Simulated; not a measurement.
Task: a rigid torsion scan of CH₆AlFSSi, SMILES [F][Al]([SH])[CH2][SiH3], with the program, Python API. Give the script and its output.

```xyz
11

F    -3.0268    0.3659   -0.5468
Al   -1.3041    0.7045   -0.6212
S    -0.5266    2.8207   -0.4751
C     0.0357   -0.8128   -0.7846
Si    1.0969   -0.8582    0.6845
H    -0.4060    2.7443    0.9391
H     0.5919   -0.7065   -1.7007
H    -0.5722   -1.7555   -0.8342
H     0.3021   -0.9913    1.9702
H     1.8538    0.4098    0.7894
H     2.0205   -1.9779    0.6001
```

`ch6alfssi.py`
```python
# -*- coding: utf-8 -*-
"""Rigid torsion scan of CH6AlFSSi."""

import dft as az
from ase import Atoms


def main():
    atoms = Atoms(["F", "Al", "S", "C", "Si", "H", "H", "H", "H", "H", "H"], positions=[
        (-3.0268, 0.3659, -0.5468),
        (-1.3041, 0.7045, -0.6212),
        (-0.5266, 2.8207, -0.4751),
        (0.0357, -0.8128, -0.7846),
        (1.0969, -0.8582, 0.6845),
        (-0.406, 2.7443, 0.9391),
        (0.5919, -0.7065, -1.7007),
        (-0.5722, -1.7555, -0.8342),
        (0.3021, -0.9913, 1.9702),
        (1.8538, 0.4098, 0.7894),
        (2.0205, -1.9779, 0.6001),
    ])

    # relax first, so that the scan starts from a minimum
    first = (
        az.Crystal.molecule_from_ase(atoms).calculation()
        .basis(gaussian="6-31G*")
        .functional("pbe0")
        .relax(force_tolerance=0.02, max_steps=80)
    )
    atoms.positions = first.run().report["positions_ang"]

    start = atoms.get_dihedral(1, 3, 4, 8)
    energies = {}
    for turn in range(0, 121, 15):
        turned = atoms.copy()
        turned.set_dihedral(1, 3, 4, 8, start + turn, indices=[4, 8, 9, 10])
        calc = az.Crystal.molecule_from_ase(turned).calculation().basis(gaussian="6-31G*").correlation("mp2")
        energies[round((start + turn) % 360)] = calc.run().report["free_energy_ev"]
    floor = min(energies.values())
    print("dihedral Al1-C3-Si4-H8 (deg)   E - E(min) (kcal/mol)")
    for angle, e in sorted(energies.items()):
        print(f"{angle:8d} {23.060548 * (e - floor):14.3f}  " + "#" * int(30 * (e - floor) / max(max(energies.values()) - floor, 1e-9)))


if __name__ == "__main__":
    main()
```

Running `python ch6alfssi.py` prints:
```text
dihedral Al1-C3-Si4-H8 (deg)   E - E(min) (kcal/mol)
      54          0.000
      69          0.282  ####
      84          0.918  ###############
      99          1.552  #########################
     114          1.834  ##############################
     129          1.613  ##########################
     144          1.033  ################
     159          0.441  #######
     174          0.190  ###
```

Caveats:
- The scan is rigid and the energies are electronic, in a modest basis. With rigid groups the curve can differ much from the relaxed path, the start wasn't checked as a minimum of this torsion, and equivalent turns needn't return to the same energy.
- The start is relaxed with a density functional and scanned with the wavefunction method, so it isn't exactly that method's minimum.
- Hardware and time: 2.7 min on 1 thread of Arm Neoverse V2, with other jobs on the host, peak memory 0.29 GiB.
